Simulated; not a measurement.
**LaP: band gap under strain**

How does strain move the band edges of LaP built on the rocksalt prototype, and do the functionals agree on it? States: +2.2 % biaxial strain in x and y, z held; +4.5 % strain along [111] alone; -5.2 % biaxial strain in the (111) plane, free along [111].

The runs shown are made with an electronic-structure code. PAW datasets, plane waves. Spin-unpolarised throughout; all numbers are computed.

## (1) The cell

The unstrained cell was relaxed with r2SCAN; in each strained cell the atoms were relaxed again with r2SCAN. Names of k-points are those of the unstrained zone, where strain can split equivalent points. First state: +2.2 % biaxial strain in x and y, z held.

It is tetragonal, I4/mmm (No. 139); conventional cell a = 4.389 Å, c = 6.075 Å, 29.25 Å³ an atom. Around La lie 6 P at 3.04–3.10 Å; around P lie 6 La at 3.04–3.10 Å.

Structure file:

```
La P
1.0
     0.00000    3.10336    3.03744
     3.10336    0.00000    3.03744
     3.10336    3.10336    0.00000
La P
1 1
Direct
  0.00000 0.00000 0.00000
  0.50000 0.50000 0.50000
```

## (2) +2.2 % biaxial strain in x and y, z held: PBE

The input, input.yaml:

```yaml
crystal:
  lattice:
    - [0.0, 3.1033566506, 3.0374441133]
    - [3.1033566506, 0.0, 3.0374441133]
    - [3.1033566506, 3.1033566506, 0.0]
  atoms:
    - { symbol: La, position: [0.0, 0.0, 0.0] }
    - { symbol: P, position: [0.5, 0.5, 0.5] }
kpoints:
  mp_grid: { grid: [8, 8, 8] }
  band_path:
    path:
      - [0.0, 0.0, 0.0]
      - [0.5, 0.0, 0.5]
      - [0.625, 0.25, 0.625]
      - [0.375, 0.375, 0.75]
      - [0.5, 0.5, 0.5]
      - [0.5, 0.25, 0.75]
    npoints: 1
hamiltonian:
  xc: pbe
scf:
  occupations: { method: fermi_dirac, width: 0.02 }
  n_extra_bands: 4
output:
  forces: true
  stress: true
  eigenvalues: true
  write_density: true
  write_potential: true
  elf: true
  volumetric_format: npy
```

The run is started by

```bash
dft run input.yaml --threads 4 --pin off --max-ram 3686MiB --backend cpu --events-out ev --progress --plain --runs-dir out
```

The program printed:

```text
Warning: RAYON_NUM_THREADS=4 ignored (pool sized by the plan → 4); use --threads N
scf.n_extra_bands = 4 over 8 filled bands (N_el = 16.0): the run solves 12 bands
Engine: dft, x86_64-unknown-linux-gnu
Pseudopotentials: kind: paw
Pseudopotential: La, paw, valence charge 11, recommended cutoff 420 eV (normal), La.paw
Pseudopotential: P, paw, valence charge 5, recommended cutoff 420 eV (normal), P.paw
Functional definition: PBE
  parameter kappa = 0.804
  parameter beta = 0.06672455060314922
  exchange = pbe_x(kappa = kappa, mu = beta*pi^2/3)
  correlation = pbe_c(beta = beta)
Crystal: 2 atoms, lattice volume = 58.506 Å³
Basis set: ecut = 420 eV, 1155 PW (Γ), exchange–correlation on 60×60×60 points (8 copies of the dense FFT grid, shifted against one another)
Bands: 12, of which v1, the nominal top of the filled ones, is band 8 counted from 1 (7 counted from 0)
Symmetry: 16 space group operations
Space group: I4/mmm (ITA 139), of the structure as read, at distance tolerance 3.9e-5 Å
k-points: 59 of 512
Non-local potential: La, projectors of the file, l = 0: 3, l = 1: 2, l = 2: 2, l = 3: 3
Non-local potential: P, projectors of the file, l = 0: 2, l = 1: 2, l = 2: 2
PAW form: soft (Blöchl's): semilocal exchange-correlation on the pseudo side does not see the compensation charge
PAW one-centre angular grid: La, 590 points (default); XC on 64 Gauss nodes
PAW one-centre angular grid: P, 110 points (default); XC on 64 Gauss nodes
Initial density: superposition of atomic densities (neutral atoms: chi_scale 0, normalization atom), corrected by the library's trained network
Initial wavefunctions: pseudopotential atomic-orbital guess
Functional: x = pbe(κ = 0.804, μ = 0.2195149727645171), c = pbe(β = 0.06672455060314922)
SCF iter   1: F=—  HF=-7008.918076 eV  |F-HF|=—  |Δ(HF+E_count)|=         —  Δρ=8.91e-4  dr2=9.85e-4  ethr=1.77e-3  ⟨swp⟩=5.2  Hψ=3848  notcnv=0
preconditioner: auto → Kerker (q_TF=auto, 2.198 Å⁻¹)  [metal: Δε(μ)=0.002 eV  Ē_g=10.803 eV  σ=0.020 eV  W_gap=0.03  n_scr=14 (ndim 8)  ℏωp=18.2 eV  f_vac=0.000  D(μ)=0.25/eV (n_scr^D=0)]
SCF iter   2: F=—  HF=-7008.917208 eV  |F-HF|=—  |Δ(HF+E_count)|=   8.67e-4  Δρ=3.49e-4  dr2=8.31e-5  ethr=6.15e-6  ⟨swp⟩=2.9  Hψ=2071  notcnv=0
SCF iter   3: F=—  HF=-7008.917247 eV  |F-HF|=—  |Δ(HF+E_count)|=   3.86e-5  Δρ=1.33e-4  dr2=7.17e-6  ethr=5.19e-7  ⟨swp⟩=2.1  Hψ=924  notcnv=0
SCF iter   4: F=—  HF=-7008.917257 eV  |F-HF|=—  |Δ(HF+E_count)|=   1.03e-5  Δρ=2.71e-5  dr2=3.79e-7  ethr=4.48e-8  ⟨swp⟩=3.0  Hψ=1211  notcnv=0
iter 5 did not close the SCF: its close was put off for the readings that it lacked (scf_convergence_deferred on its scf_iter line)
SCF iter   5: F=-7008.917258 eV  HF=-7008.917258 eV  |F-HF|=2.63e-8  |Δ(HF+E_count)|=   3.55e-7  Δρ=7.17e-6  dr2=3.36e-8  ethr=2.37e-9  ⟨swp⟩=2.1  Hψ=932  notcnv=0
SCF iter   6: F=-7008.917258 eV  HF=-7008.917258 eV  |F-HF|=2.41e-10  |Δ(HF+E_count)|=   2.89e-8  Δρ=1.57e-6  dr2=1.93e-9  ethr=2.10e-10  ⟨swp⟩=8.7  Hψ=5696  notcnv=0
SCF 1 converged in 6 iterations: F = -7008.917258 eV  dr2 = 1.93e-9
NSCF: frozen V_eff on 6 k-points
SCF converged after 6 iterations
Free energy (F): -7008.917258 eV
Harris-Foulkes:  -7008.917258 eV  (|F-HF|=2.41e-10)
Internal energy: -7008.916965 eV  (E = F + TS)
E sigma→0 (E₀):  -7008.917111 eV
Entropy (-TS):   -0.000293 eV (-0.146 meV/atom)
Fermi energy:    8.282832 eV
--- Per-component energies (eV) ---
  E_band       = -51.073730
  E_kinetic    = 258.791621
  E_local      = -417.812680  (includes V_loc(G=0)·N_el)
  E_nonlocal   = 129.655130
  E_hartree    = 128.529156
  E_xc         = -200.003763
  E_vxc        = -207.143784  (∫ρ·V_xc dr)
  E_paw        = -5986.069458  (= ΣΔE_a)
  E_vpaw       = -71.621728  (= ΣTr[D̂ρ^β])
  E_aug_tail   = 0.000003  (compensation charges beyond the density's cutoff)
  E_ewald      = -922.006973
  E_smearing   = -0.000293  (= −TS)
  E_closure    = 0.000000  (closes the sum)
  Σ components = -7008.917258   (vs F -7008.917258, Δ=0.00e0)
--- Forces (eV/Å), atoms counted from 1 ---
  atom   1  La     0.00000000     0.00000000    -0.00000000
  atom   2  P     -0.00000000     0.00000000    -0.00000000
  max |Σ_I F_I| component: 4.49e-30 eV/Å
--- Stress (GPa, compression-positive) ---
       -4.147522       0.000000      -0.000000
        0.000000      -4.147522      -0.000000
       -0.000000      -0.000000      -1.889996
  P = ⅓ Tr σ = -3.3950 GPa (-33.950 kbar)
--- Band table (eV; the first three rows and the last of 59) ---
  k-point 0: bands = ["-23.7937", "-7.3162", "-7.3162", "-7.3160", "-0.8101", "8.2717", "8.2717", "8.3299", "9.9596", "9.9596", "10.1248", "10.6100"]
  k-point 1: bands = ["-23.7887", "-7.4001", "-7.3234", "-7.3209", "-0.6378", "7.6484", "7.8921", "7.9289", "9.9701", "10.1443", "10.2395", "10.7856"]
  k-point 2: bands = ["-23.7766", "-7.5914", "-7.3406", "-7.3326", "-0.2125", "6.5499", "7.2738", "7.2926", "10.0660", "10.4894", "10.5311", "10.9101"]
  k-point 58: bands = ["-23.7465", "-7.7041", "-7.4790", "-7.4790", "-0.4247", "7.3221", "8.0041", "8.0041", "8.2768", "10.8201", "10.8504", "10.9330"]
```

Run time: 1.3 s. Hardware: 4 threads of an x86-64 CPU, shared host; peak memory 0.52 GiB.

At the PBE level the bands overlap by 0.05 eV: a metal or semimetal.

Band energies at the special points (eV, zero at the top of v, the last band that the electrons fill by count):

| point | v−1 | v | c | c+1 |
| --- | --- | --- | --- | --- |
| Γ | -0.06 | 0.00 | 1.63 | 1.63 |
| X | -0.31 | -0.23 | -0.05 | 2.50 |
| U | -1.21 | -1.00 | 1.27 | 2.44 |
| K | -1.06 | -0.99 | 1.25 | 2.42 |
| L | -1.65 | -1.65 | 2.17 | 2.39 |
| W | -1.15 | -1.03 | 1.94 | 1.96 |

Axes a, b and c in the maps are those of this run's conventional cell (a, b, c = 4.389, 4.389, 6.075 Å).

Density in a lattice plane of the grid's cell (edges 4.39 and 6.07 Å, at 0.000 of the third edge), which holds La and P.

Values in e/Å³, 12 rows by 8 columns:
```
1.61 1.44 0.34 0.06 0.05 0.06 0.34 1.44
0.77 0.44 0.11 0.04 0.04 0.04 0.11 0.44
0.24 0.17 0.08 0.04 0.03 0.04 0.08 0.17
0.47 0.33 0.14 0.06 0.04 0.06 0.14 0.33
0.55 0.65 0.28 0.09 0.05 0.09 0.28 0.65
0.03 0.60 0.37 0.11 0.06 0.11 0.37 0.60
0.55 0.65 0.28 0.09 0.05 0.09 0.28 0.65
0.47 0.33 0.14 0.06 0.04 0.06 0.14 0.33
0.24 0.17 0.08 0.04 0.03 0.04 0.08 0.17
0.77 0.44 0.11 0.04 0.04 0.04 0.11 0.44
1.61 1.44 0.34 0.06 0.05 0.06 0.34 1.44
1.35 1.66 0.56 0.08 0.06 0.08 0.56 1.66
```
Columns run along the first of these edges and rows up along the second, over one cell in 8 and 12 even steps from the bottom left corner. Atoms in the plane (fractional): La at (0.00, 0.00), P at (0.00, 0.50).

ELF in the same plane.

Ten even steps from '0' (0.02) to '9' (0.84):
```
148994000000049984
899962000000026999
998620000000002689
442100000000000124
332221100000112223
887765310001356778
999987521012578999
789998631013689998
016999741014799961
003899741014799830
016999741014799961
789998631013689998
999987521012578999
887765310001356778
332221100000112223
442100000000000124
998620000000002689
899962000000026999
148994000000049984
006995100000159960
```
Columns run along the first of these edges and rows up along the second, over one cell in 18 and 20 even steps from the bottom left corner. Atoms in the plane (fractional): La at (0.00, 0.00), P at (0.00, 0.50).

Both are smooth fields of the valence electrons: close to the nuclei they are not physical.

Maxima of ELF outside the ion cores: 0.85 in the shell around P, 0.9 Å from P.

## (3) +2.2 % biaxial strain in x and y, z held: r2SCAN

Changes to input.yaml since step 2:

```diff
@@ -20,3 +20,3 @@
 hamiltonian:
-  xc: pbe
+  xc: r2scan
 scf:
@@ -28,5 +28 @@
   eigenvalues: true
-  write_density: true
-  write_potential: true
-  elf: true
-  volumetric_format: npy
```

The run is started by

```bash
dft run input.yaml --threads 4 --pin off --max-ram 3686MiB --backend cpu --events-out ev --progress --plain --runs-dir out
```

The program printed, cut to the lines that bear on the results:

```text
Warning: RAYON_NUM_THREADS=4 ignored (pool sized by the plan → 4); use --threads N
scf.n_extra_bands = 4 over 8 filled bands (N_el = 16.0): the run solves 12 bands
[...]
[... 1 set-up line as earlier in the session ...]
Pseudopotential: La, paw, valence charge 11, recommended cutoff 500 eV (meta_gga), La.paw
Pseudopotential: P, paw, valence charge 5, recommended cutoff 500 eV (meta_gga), P.paw
Functional definition: r2SCAN
[...]
Crystal: 2 atoms, lattice volume = 58.506 Å³
Basis set: ecut = 500 eV, 1455 PW (Γ), exchange–correlation on 128×128×144 points (64 copies of the dense FFT grid, shifted against one another)
Bands: 12, of which v1, the nominal top of the filled ones, is band 8 counted from 1 (7 counted from 0)
[... 2 set-up lines as earlier in the session ...]
k-points: 59 of 512
[...]
SCF iter   1: F=—  HF=-7027.434519 eV  |F-HF|=—  |Δ(HF+E_count)|=         —  Δρ=7.72e-3  dr2=6.70e-2  dr2_τ=6.59e-3  ethr=1.77e-3  ⟨swp⟩=5.3  Hψ=3962  notcnv=0
[...]
SCF iter   6: F=-7027.454870 eV  HF=-7027.454870 eV  |F-HF|=7.69e-9  |Δ(HF+E_count)|=   2.83e-7  Δρ=4.18e-6  dr2=1.49e-8  dr2_τ=2.08e-9  ethr=6.25e-10  ⟨swp⟩=7.5  Hψ=4239  notcnv=0
[...]
NSCF: frozen V_eff on 6 k-points
SCF converged after 6 iterations
Free energy (F): -7027.454870 eV
[...]
E sigma→0 (E₀):  -7027.454858 eV
Entropy (-TS):   -0.000024 eV (-0.012 meV/atom)
Fermi energy:    8.358032 eV
[...]
--- Forces (eV/Å), atoms counted from 1 ---
  atom   1  La     0.00000000     0.00000000    -0.00000000
  atom   2  P     -0.00000000    -0.00000000    -0.00000000
[...]
--- Stress (GPa, compression-positive) ---
       -3.818169       0.000000      -0.000000
        0.000000      -3.818169      -0.000000
       -0.000000      -0.000000      -1.367123
  P = ⅓ Tr σ = -3.0012 GPa (-30.012 kbar)
--- Band table (eV; the first three rows and the last of 59) ---
  k-point 0: bands = ["-24.9107", "-8.0030", "-8.0030", "-8.0024", "-1.2581", "8.2218", "8.2218", "8.2862", "10.1671", "10.1671", "10.3356", "10.9050"]
[...]
```

It took 2.8 s on 4 threads of an x86-64 CPU, shared host; peak memory 0.68 GiB.

The r2SCAN gap is 0.16 eV and indirect (Γ to (-0.50, -0.50, 0.00)), with 0.42 eV as the least direct one.

Stress along x, y, z: -3.82, -3.82, -1.37 GPa (compression positive).

## (4) +2.2 % biaxial strain in x and y, z held: HSE06

Changes to input.yaml since step 3:

```diff
@@ -9,3 +9,3 @@
 kpoints:
-  mp_grid: { grid: [8, 8, 8] }
+  mp_grid: { grid: [6, 6, 6] }
   band_path:
@@ -20,3 +20,3 @@
 hamiltonian:
-  xc: r2scan
+  xc: hse06
 scf:
@@ -28 +28,5 @@
   eigenvalues: true
+  write_density: true
+  write_potential: true
+  elf: true
+  volumetric_format: npy
```

The run is started by

```bash
dft run input.yaml --threads 4 --pin off --max-ram 3686MiB --backend cpu --events-out ev --progress --plain --runs-dir out
```

The program printed, cut to the lines that bear on the results:

```text
Warning: output.stress: scf.convergence.dr2_threshold = 1e-7 eV (the SCF's general default) is looser than the 2e-10 eV advised for a printed stress (1e-10 eV for each atom of the cell: 2). What an SCF threshold leaves in a stress goes as its square root, and in the free energy as the [...]
Warning: output.stress: scf.exx.energy_threshold = 1e-6 eV is looser than the 2e-8 eV advised for a stress under a hybrid functional (1e-8 eV for each atom of the cell: 2). Every SCF of the exchange loop can meet its threshold on dr2 while the loop round them stops early: no threshold on [...]
Warning: RAYON_NUM_THREADS=4 ignored (pool sized by the plan → 4); use --threads N
scf.n_extra_bands = 4 over 8 filled bands (N_el = 16.0): the run solves 12 bands
[...]
[... 3 set-up lines as earlier in the session ...]
Functional definition: HSE06
[...]
Crystal: 2 atoms, lattice volume = 58.506 Å³
Basis set: ecut = 420 eV, 1155 PW (Γ), exchange–correlation on 60×60×60 points (8 copies of the dense FFT grid, shifted against one another)
[...]
hybrid outer 2: dexx = +7.198e-7 eV, tail = 2.13e-8 eV, Δε = 3.71e-3 eV (about 1.27e-4 eV left of the loop's levels)
NSCF: frozen V_eff on 6 k-points
hybrid SCF converged: 2 outer / 11 inner (+8 warm-up), last move |dexx| = 7.20e-7 eV, tail = 2.13e-8 eV
Stability not checked: this state was not tested for a lower state beside it, because the functional holds exact exchange (a hybrid, or Hartree-Fock), whose exchange loop this test does not read (fock_operator; see scf.lower_state_search)
Free energy (F): -7014.159450 eV
Frozen-core exchange: fock
[...]
E sigma→0 (E₀):  -7014.159442 eV
Entropy (-TS):   -0.000016 eV (-0.008 meV/atom)
Fermi energy:    8.282418 eV
[...]
--- Forces (eV/Å), atoms counted from 1 ---
  atom   1  La     0.00000000     0.00000000     0.00000000
  atom   2  P     -0.00000000    -0.00000000    -0.00000000
[...]
--- Stress (GPa, compression-positive) ---
       -4.572143       0.000000      -0.000000
        0.000000      -4.572143      -0.000000
       -0.000000      -0.000000      -2.154348
  P = ⅓ Tr σ = -3.7662 GPa (-37.662 kbar)
--- Band table (eV; the first three rows and the last of 30) ---
  k-point 0: bands = ["-26.6387", "-9.0148", "-9.0089", "-9.0089", "-2.2152", "8.1202", "8.1202", "8.1799", "10.2659", "10.2659", "10.4484", "10.9969"]
[...]
```

Run time: 59 s. Hardware: 4 threads of an x86-64 CPU, shared host; peak memory 1.9 GiB.

Gap with HSE06: 0.22 eV, valence top at Γ, conduction bottom at X. Least direct gap: 0.62 eV.

## (5) +4.5 % strain along [111] alone: PBE

The symmetry is R-3m (No. 166, trigonal); conventional cell a = 4.296 Å, c = 10.997 Å, 29.29 Å³ an atom. Near La stand 6 P at 3.08 Å; near P stand 6 La at 3.08 Å.

The input, input.yaml:

```yaml
crystal:
  lattice:
    - [0.0913258197, 3.128769933, 3.128769933]
    - [3.128769933, 0.0913258197, 3.128769933]
    - [3.128769933, 3.128769933, 0.0913258197]
  atoms:
    - { symbol: La, position: [0.0, 0.0, 0.0] }
    - { symbol: P, position: [0.5, 0.5, 0.5] }
kpoints:
  mp_grid: { grid: [8, 8, 8] }
  band_path:
    path:
      - [0.0, 0.0, 0.0]
      - [0.5, 0.0, 0.5]
      - [0.625, 0.25, 0.625]
      - [0.375, 0.375, 0.75]
      - [0.5, 0.5, 0.5]
      - [0.5, 0.25, 0.75]
    npoints: 1
hamiltonian:
  xc: pbe
scf:
  occupations: { method: fermi_dirac, width: 0.02 }
  n_extra_bands: 4
output:
  forces: true
  stress: true
  eigenvalues: true
```

The run is started by

```bash
dft run input.yaml --threads 4 --pin off --max-ram 3686MiB --backend cpu --events-out ev --progress --plain --runs-dir out
```

The program printed:

```text
Warning: RAYON_NUM_THREADS=4 ignored (pool sized by the plan → 4); use --threads N
scf.n_extra_bands = 4 over 8 filled bands (N_el = 16.0): the run solves 12 bands
[... 9 set-up lines as earlier in the session ...]
Crystal: 2 atoms, lattice volume = 58.575 Å³
Basis set: ecut = 420 eV, 1153 PW (Γ), exchange–correlation on 60×60×60 points (8 copies of the dense FFT grid, shifted against one another)
Bands: 12, of which v1, the nominal top of the filled ones, is band 8 counted from 1 (7 counted from 0)
Symmetry: 12 space group operations
Space group: R-3m (ITA 166), of the structure as read, at distance tolerance 3.9e-5 Å
k-points: 65 of 512
[... 8 set-up lines as earlier in the session ...]
SCF iter   1: F=—  HF=-7008.905565 eV  |F-HF|=—  |Δ(HF+E_count)|=         —  Δρ=8.89e-4  dr2=9.73e-4  ethr=1.77e-3  ⟨swp⟩=5.3  Hψ=4281  notcnv=0
preconditioner: auto → none  [insulator: Δε(μ)=0.066 eV  Ē_g=10.793 eV  σ=0.020 eV  W_gap=0.57  n_scr=14 (ndim 8)  ℏωp=18.2 eV  f_vac=0.000  D(μ)=0.16/eV (n_scr^D=0)  ε∞_Penn≈3.8]
SCF iter   2: F=—  HF=-7008.904770 eV  |F-HF|=—  |Δ(HF+E_count)|=   7.95e-4  Δρ=6.30e-4  dr2=4.57e-4  ethr=6.08e-6  ⟨swp⟩=3.0  Hψ=2319  notcnv=0
SCF iter   3: F=—  HF=-7008.904665 eV  |F-HF|=—  |Δ(HF+E_count)|=   1.05e-4  Δρ=2.22e-4  dr2=1.09e-5  ethr=2.85e-6  ⟨swp⟩=2.0  Hψ=1304  notcnv=0
SCF iter   4: F=—  HF=-7008.904702 eV  |F-HF|=—  |Δ(HF+E_count)|=   3.74e-5  Δρ=5.43e-5  dr2=1.80e-6  ethr=6.79e-8  ⟨swp⟩=2.0  Hψ=1296  notcnv=0
SCF iter   5: F=—  HF=-7008.904703 eV  |F-HF|=—  |Δ(HF+E_count)|=   1.08e-7  Δρ=2.31e-5  dr2=2.22e-7  ethr=1.12e-8  ⟨swp⟩=2.9  Hψ=1308  notcnv=0
SCF iter   6: F=-7008.904703 eV  HF=-7008.904703 eV  |F-HF|=2.61e-9  |Δ(HF+E_count)|=  2.64e-10  Δρ=8.40e-6  dr2=2.14e-8  ethr=6.25e-10  ⟨swp⟩=6.3  Hψ=3873  notcnv=0
SCF 1 converged in 6 iterations: F = -7008.904703 eV  dr2 = 2.14e-8
NSCF: frozen V_eff on 6 k-points
SCF converged after 6 iterations
Free energy (F): -7008.904703 eV
Harris-Foulkes:  -7008.904703 eV  (|F-HF|=2.61e-9)
Internal energy: -7008.904507 eV  (E = F + TS)
E sigma→0 (E₀):  -7008.904605 eV
Entropy (-TS):   -0.000195 eV (-0.098 meV/atom)
Fermi energy:    8.278243 eV
--- Per-component energies (eV) ---
  E_band       = -51.311134
  E_kinetic    = 258.677392
  E_local      = -417.841383  (includes V_loc(G=0)·N_el)
  E_nonlocal   = 129.640880
  E_hartree    = 128.456250
  E_xc         = -199.956106
  E_vxc        = -207.081867  (∫ρ·V_xc dr)
  E_paw        = -5986.066451  (= ΣΔE_a)
  E_vpaw       = -71.620596  (= ΣTr[D̂ρ^β])
  E_aug_tail   = 0.000003  (compensation charges beyond the density's cutoff)
  E_ewald      = -921.815091
  E_smearing   = -0.000195  (= −TS)
  E_closure    = -0.000000  (closes the sum)
  Σ components = -7008.904703   (vs F -7008.904703, Δ=0.00e0)
--- Forces (eV/Å), atoms counted from 1 ---
  atom   1  La    -0.00000000     0.00000000     0.00000000
  atom   2  P     -0.00000000    -0.00000000     0.00000000
  max |Σ_I F_I| component: 2.37e-30 eV/Å
--- Stress (GPa, compression-positive) ---
       -3.592090      -1.071526      -1.071526
       -1.071526      -3.592090      -1.071526
       -1.071526      -1.071526      -3.592090
  P = ⅓ Tr σ = -3.5921 GPa (-35.921 kbar)
--- Band table (eV; the first three rows and the last of 65) ---
  k-point 0: bands = ["-23.8173", "-7.3501", "-7.3313", "-7.3313", "-0.8185", "8.1745", "8.3406", "8.3406", "9.7491", "10.1073", "10.1073", "10.5862"]
  k-point 1: bands = ["-23.8120", "-7.4188", "-7.3529", "-7.3394", "-0.6459", "7.6750", "7.7957", "7.9687", "9.9142", "10.0565", "10.2643", "10.7701"]
  k-point 2: bands = ["-23.7992", "-7.6134", "-7.3644", "-7.3588", "-0.2203", "6.5685", "7.1308", "7.3522", "10.0499", "10.3802", "10.5438", "10.9051"]
  k-point 64: bands = ["-23.7890", "-7.8372", "-7.3622", "-7.3622", "0.4020", "5.3012", "6.8343", "6.8343", "10.4521", "10.7132", "10.7132", "10.9060"]
```

Wall time 1.2 s (4 threads of an x86-64 CPU, shared host); peak memory 0.51 GiB.

With PBE the last filled band overlaps the next by 0.07 eV, so there is no gap.

Band energies at the special points (eV, zero at the top of v, the last band that the electrons fill by count):

| point | v−1 | v | c | c+1 |
| --- | --- | --- | --- | --- |
| Γ | 0.00 | 0.00 | 1.41 | 1.77 |
| X | -0.38 | -0.25 | -0.07 | 2.46 |
| U | -1.19 | -0.91 | 1.19 | 2.40 |
| K | -1.19 | -0.91 | 1.19 | 2.40 |
| L | -1.51 | -1.51 | 2.11 | 2.37 |
| W | -1.18 | -1.10 | 1.94 | 1.95 |

## (6) +4.5 % strain along [111] alone: r2SCAN

Changes to input.yaml since step 5:

```diff
@@ -20,3 +20,3 @@
 hamiltonian:
-  xc: pbe
+  xc: r2scan
 scf:
@@ -28 +28,5 @@
   eigenvalues: true
+  write_density: true
+  write_potential: true
+  elf: true
+  volumetric_format: npy
```

The run is started by

```bash
dft run input.yaml --threads 4 --pin off --max-ram 3686MiB --backend cpu --events-out ev --progress --plain --runs-dir out
```

The program printed, cut to the lines that bear on the results:

```text
Warning: RAYON_NUM_THREADS=4 ignored (pool sized by the plan → 4); use --threads N
scf.n_extra_bands = 4 over 8 filled bands (N_el = 16.0): the run solves 12 bands
[...]
[... 4 set-up lines as earlier in the session ...]
[...]
Crystal: 2 atoms, lattice volume = 58.575 Å³
Basis set: ecut = 500 eV, 1471 PW (Γ), exchange–correlation on 144×144×144 points (64 copies of the dense FFT grid, shifted against one another)
Bands: 12, of which v1, the nominal top of the filled ones, is band 8 counted from 1 (7 counted from 0)
[... 2 set-up lines as earlier in the session ...]
k-points: 65 of 512
[...]
SCF iter   1: F=—  HF=-7027.421162 eV  |F-HF|=—  |Δ(HF+E_count)|=         —  Δρ=7.75e-3  dr2=6.81e-2  dr2_τ=6.55e-3  ethr=1.77e-3  ⟨swp⟩=5.3  Hψ=4407  notcnv=0
[...]
SCF iter   6: F=-7027.441176 eV  HF=-7027.441176 eV  |F-HF|=1.37e-9  |Δ(HF+E_count)|=   3.16e-7  Δρ=4.07e-6  dr2=1.02e-8  dr2_τ=1.84e-9  ethr=6.25e-10  ⟨swp⟩=11.6  Hψ=6677  notcnv=0
[...]
NSCF: frozen V_eff on 6 k-points
SCF converged after 6 iterations
Free energy (F): -7027.441176 eV
[...]
E sigma→0 (E₀):  -7027.441150 eV
Entropy (-TS):   -0.000053 eV (-0.027 meV/atom)
Fermi energy:    8.365029 eV
[...]
--- Forces (eV/Å), atoms counted from 1 ---
  atom   1  La    -0.00000000     0.00000000     0.00000000
  atom   2  P      0.00000000     0.00000000     0.00000000
[...]
--- Stress (GPa, compression-positive) ---
       -3.208137      -1.181402      -1.181402
       -1.181402      -3.208137      -1.181402
       -1.181402      -1.181402      -3.208137
  P = ⅓ Tr σ = -3.2081 GPa (-32.081 kbar)
--- Band table (eV; the first three rows and the last of 65) ---
  k-point 0: bands = ["-24.9357", "-8.0345", "-8.0211", "-8.0211", "-1.2654", "8.1156", "8.3004", "8.3004", "9.9563", "10.3149", "10.3149", "10.9682"]
[...]
```

It took 3 s on 4 threads of an x86-64 CPU, shared host; peak memory 0.72 GiB.

r2SCAN gives an indirect gap of 0.14 eV, from Γ to X; the least direct gap is 0.41 eV.

Stress along x, y, z: -3.21, -3.21, -3.21 GPa (compression positive); off the diagonal xy, xz, yz: -1.18, -1.18, -1.18 GPa.

[end of part 1 of 2]
